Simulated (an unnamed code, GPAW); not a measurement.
BaCaTe$_{2}$: PBE in single-zeta orbitals, run from Python

These are simulated results from GPAW 26.7.0, not measurements. The cell was built from a prototype and was relaxed with r2SCAN in plane waves (unnamed code). It may be hypothetical. All runs are without spin polarisation.

It is trigonal, R-3m (No. 166); conventional cell a = 4.748 Å, c = 23.337 Å, 37.96 Å³ an atom. Ca has 6 Te at 3.25 Å; Ba has 6 Te at 3.48 Å; Te has 3 Ca at 3.25 Å and 3 Ba at 3.48 Å.

The basis is minimal: single zeta, one radial function for each shell that the log's basis lists. It describes the filled bands fairly and the empty ones poorly.

run.py reads:

```python
import json
from ase import Atoms
from gpaw import GPAW, PW, FermiDirac

atoms = Atoms(['Ca', 'Ba', 'Te', 'Te'],
              cell=[[2.3738739, 1.37055674, 7.77907762], [-2.3738739, 1.37055674, 7.77907762], [0.0, -2.74111348, 7.77907762]],
              scaled_positions=[[1.0, 0.0, 0.0], [0.5, 0.5, 0.5], [0.258484446, 0.258484446, 0.258484446], [0.741515554, 0.741515554, 0.741515554]],
              pbc=True)
calc = GPAW(mode='lcao', basis='sz(dzp)', h=0.2, xc='PBE', kpts={'size': (4, 4, 4), 'gamma': True},
            occupations=FermiDirac(0.02), maxiter=100, legacy_gpaw=True, txt='gpaw.txt')
atoms.calc = calc
res = {'energy': atoms.get_potential_energy(force_consistent=True)}
res['electrons'] = calc.get_number_of_electrons()
res['k'] = calc.get_ibz_k_points().tolist()
res['levels'] = [calc.get_eigenvalues(kpt=i).tolist() for i in range(len(res['k']))]
points = [[0.0, 0.0, 0.0], [0.5, 0.5, 0.5], [0.812639, 0.187361, 0.5], [0.5, -0.187361, 0.187361], [0.5, 0.0, 0.0], [0.34368, -0.34368, 0.0], [0.65632, 0.0, 0.34368], [0.5, 0.0, 0.5], [0.0, 0.5, 0.5]]
bands = calc.fixed_density(kpts=points, symmetry='off', txt='bands.txt')
res['points'] = [bands.get_eigenvalues(kpt=i).tolist() for i in range(len(points))]
json.dump(res, open('results.json', 'w'))
print('free energy (eV):', round(res['energy'], 5))
```

Command: `python run.py`.

The log gpaw.txt, trimmed of paths, versions and times, then the last line on the terminal. An iter line gives the energy in eV and the logarithms of the changes of orbitals (plane waves alone) and density (c: converged):

```
___ ___ ___ _ _ _
 |   |   |_  | | | |

 | | | | | . | | | |

 |__ |  _|___|_____|  26.7.0
 |___|_|

Input parameters:
  basis: sz(dzp)
  h: 0.2
  kpts: {gamma: True,
         size: (4, 4, 4)}
  maxiter: 100
  mode: lcao
  occupations: {fixmagmom: False,
                name: fermi-dirac,
                width: 0.02}
  xc: PBE

System changes: positions, numbers, cell, pbc, initial_charges, initial_magmoms

Initialize ...

species:
  Ca:
    name:    Calcium
    Z:       20.0
    valence: 10
    core:    10
    charge:  0.0  # [|e|]
    compensation charges:
      type: gauss
      rc: 0.37  # [Å]
      lmax: 2
    cutoffs:
      filter: 2.10  # [Å]
      core: 1.17  # [Å]
    projectors
    | kind |    occ | energy [eV] | rcut [Å] |

    |------|--------|-------------|----------|

    |   3s |  2.000 |     -47.086 |    1.175 |

    |   4s |  2.000 |      -3.766 |    1.175 |

    |   3p |  6.000 |     -28.008 |    1.154 |

    |    p |        |      -0.797 |    1.154 |

    |    d |        |       0.000 |    0.937 |

    LCAO basis set for Ca:
      Name: sz(dzp)
      Number of radial functions: 5
      Number of spherical harmonics: 13
        l=0, rc=3.8906 Bohr: 3s-sz confined orbital
        l=0, rc=10.7812 Bohr: 4s-sz confined orbital
        l=1, rc=4.4531 Bohr: 3p-sz confined orbital
        l=1, rc=13.9219 Bohr: 4p-sz confined orbital
        l=2, rc=8.8594 Bohr: 3d-sz confined orbital
      Number of RI-basis functions 0

  Ba:
    name:    Barium
    Z:       56.0
    valence: 10
    core:    46
    charge:  0.0  # [|e|]
    compensation charges:
      type: gauss
      rc: 0.37  # [Å]
      lmax: 2
    cutoffs:
      filter: 2.06  # [Å]
      core: 2.33  # [Å]
    projectors
    | kind |    occ | energy [eV] | rcut [Å] |

    |------|--------|-------------|----------|

    |   5s |  2.000 |     -33.644 |    1.164 |

    |   6s |  2.000 |      -3.229 |    1.164 |

    |   5p |  6.000 |     -18.744 |    1.164 |

    |    p |        |       0.000 |    1.164 |

    |    d |        |       0.000 |    1.164 |

    |    d |        |      27.211 |    1.164 |

    LCAO basis set for Ba:
      Name: sz(dzp)
      Number of radial functions: 5
      Number of spherical harmonics: 13
        l=0, rc=4.8906 Bohr: 5s-sz confined orbital
        l=0, rc=12.3125 Bohr: 6s-sz confined orbital
        l=1, rc=5.8125 Bohr: 5p-sz confined orbital
        l=1, rc=15.7188 Bohr: 6p-sz confined orbital
        l=2, rc=10.7812 Bohr: 5d-sz confined orbital
      Number of RI-basis functions 0

  Te:
    name:    Tellurium
    Z:       52.0
    valence: 6
    core:    46
    charge:  0.0  # [|e|]
    compensation charges:
      type: gauss
      rc: 0.36  # [Å]
      lmax: 2
    cutoffs:
      filter: 2.09  # [Å]
      core: 3.17  # [Å]
    projectors
    | kind |    occ | energy [eV] | rcut [Å] |

    |------|--------|-------------|----------|

    |   5s |  2.000 |     -15.089 |    1.180 |

    |   5p |  4.000 |      -5.955 |    1.196 |

    |    s |        |      12.123 |    1.180 |

    |    p |        |      21.256 |    1.196 |

    |    d |        |       0.000 |    1.238 |

    LCAO basis set for Te:
      Name: sz(dzp)
      Number of radial functions: 2
      Number of spherical harmonics: 4
        l=0, rc=6.2500 Bohr: 5s-sz confined orbital
        l=1, rc=8.0156 Bohr: 5p-sz confined orbital
      Number of RI-basis functions 0

Reference energy: -609370.078611  # eV

Spin-paired calculation

Convergence criteria:
 Maximum [total energy] change in last 3 cyles: 0.0005 eV / valence electron
 Maximum integral of absolute [dens]ity change: 0.0001 electrons / valence electron
 Maximum integral of absolute [eigenst]ate change: 4e-08 eV^2 / valence electron
 Maximum number of scf [iter]ations: 100
 (Square brackets indicate name in SCF output, whereas a 'c' in
 the SCF output indicates the quantity has converged.)

Symmetries present (total): 4

  ( 1  0  0)  ( 0  1  0)  ( 0 -1  0)  (-1  0  0)
  ( 0  1  0)  ( 1  0  0)  (-1  0  0)  ( 0 -1  0)
  ( 0  0  1)  ( 0  0  1)  ( 0  0 -1)  ( 0  0 -1)

64 k-points: 4 x 4 x 4 Monkhorst-Pack grid + [1/8,1/8,1/8]
24 k-points in the irreducible part of the Brillouin zone
       k-points in crystal coordinates                weights
   0:     0.00000000    0.00000000    0.00000000          1/64
   1:     0.00000000    0.00000000    0.25000000          2/64
   2:     0.00000000    0.00000000    0.50000000          1/64
   3:     0.25000000   -0.25000000    0.00000000          2/64
   4:     0.25000000   -0.25000000    0.25000000          4/64
   5:     0.25000000   -0.25000000    0.50000000          2/64
   6:     0.25000000    0.00000000   -0.25000000          4/64
   7:     0.25000000    0.00000000    0.00000000          4/64
   8:     0.25000000    0.00000000    0.25000000          4/64
   9:     0.25000000    0.00000000    0.50000000          4/64
          ...
  23:     0.50000000    0.50000000    0.50000000          1/64

Wave functions: LCAO
  Diagonalizer: Serial LAPACK
  Atomic Correction: dense with blas
  Data-type: complex

Occupation numbers: Fermi-Dirac:
  width: 0.0200  # eV

Eigensolver
   LCAO using direct dense diagonalizer

Densities:
  Coarse grid: 20*20*20 grid
  Fine grid: 40*40*40 grid
  Total Charge: 0.000000

Density mixing:
  Method: separate
  Backend: msr1
  Linear mixing parameter: 0.05
  old densities: 10
  Width of damping distribution: 1.1
  Damping of long wavelength oscillations: 20

Hamiltonian:
  XC and Coulomb potentials evaluated on a 40*40*40 grid
  Using the PBE Exchange-Correlation functional
  Interpolation: tri-quintic (5. degree polynomial)
  Poisson solver: FastPoissonSolver using
    Stencil: 12*3+1=37 point O(h^6) finite-difference Laplacian
    FFT axes: [np.int64(0), np.int64(1), np.int64(2)]
    FST axes: []

XC parameters: PBE with 2 nearest neighbor stencil

Total number of cores used: 1

Number of atoms: 4
Number of atomic orbitals: 34
Number of bands in calculation: 18
Number of valence electrons: 32
Bands to converge: occupied
Positions:
   0 Ca     2.373874    1.370557    7.779078    ( 0.0000,  0.0000,  0.0000)
   1 Ba     0.000000    0.000000   11.668616    ( 0.0000,  0.0000,  0.0000)
   2 Te    -0.000000   -0.000000    6.032312    ( 0.0000,  0.0000,  0.0000)
   3 Te     0.000000   -0.000000   17.304921    ( 0.0000,  0.0000,  0.0000)

Unit cell:
           periodic     x           y           z      points  spacing
  1. axis:    yes    2.373874    1.370557    7.779078    20     0.2025
  2. axis:    yes   -2.373874    1.370557    7.779078    20     0.2025
  3. axis:    yes    0.000000   -2.741113    7.779078    20     0.2025

  Lengths:   8.247894   8.247894   8.247894
  Angles:   33.454469  33.454469  33.454469

Effective grid spacing dv^(1/3) = 0.2668

iter:   1   -14.311044        c
iter:   2   -14.292470        c -1.27
iter:   3   -14.264919        c -1.29
iter:   4   -14.266699        c -1.95
iter:   5   -14.266439c       c -2.84
iter:   6   -14.266421c       c -3.14
iter:   7   -14.266420c       c -4.14c

Converged after 7 iterations.

Energy contributions relative to reference atoms: (reference = -609370.078611)

Kinetic:        +15.493526
Potential:      -12.473974
External:        +0.000000
XC:             -18.786553
Entropy (-ST):   +0.000000
Local:           +1.500581
SIC:             +0.000000
--------------------------
Free energy:    -14.266420
Extrapolated:   -14.266420

Showing only first 2 kpts
 Kpt  Band  Eigenvalues  Occupancy
  0    14      4.56874    2.00000
  0    15      4.63665    2.00000
  0    16      7.27106    0.00000
  0    17      7.66974    0.00000

  1    14      4.00400    2.00000
  1    15      4.12089    2.00000
  1    16      7.36305    0.00000
  1    17      8.08174    0.00000

Fermi level: 5.38251

Gap: 1.664 eV
Transition (v -> c):
  (s=0, k=0, n=15, [0.00, 0.00, 0.00]) -> (s=0, k=16, n=16, [0.50, 0.00, 0.50])
Direct/indirect transitions are different
Direct gap: 2.397 eV
Transition at: (s=0, k=16, n=15, [0.50, 0.00, 0.50])

free energy (eV): -14.26642
```

The gap in the log is over the mesh alone; results.json adds the listed points. PBE in single-zeta orbitals gives a gap of 1.66 eV. On the same cell, plane-wave PBE (unnamed code, 6×6×6 k points and the special points) gives a gap of 1.49 eV and r2SCAN a gap of 1.85 eV; on shared hosts these took about 22 and 49 core-seconds on the 4-atom cell. Spin-orbit coupling, left out in all these runs, can cut or reorder the gap by tenths of an eV, up to about 1 eV with Pb or Bi.

Spin-orbit coupling is left out, which matters wherever the heavy atoms make up the band edges.
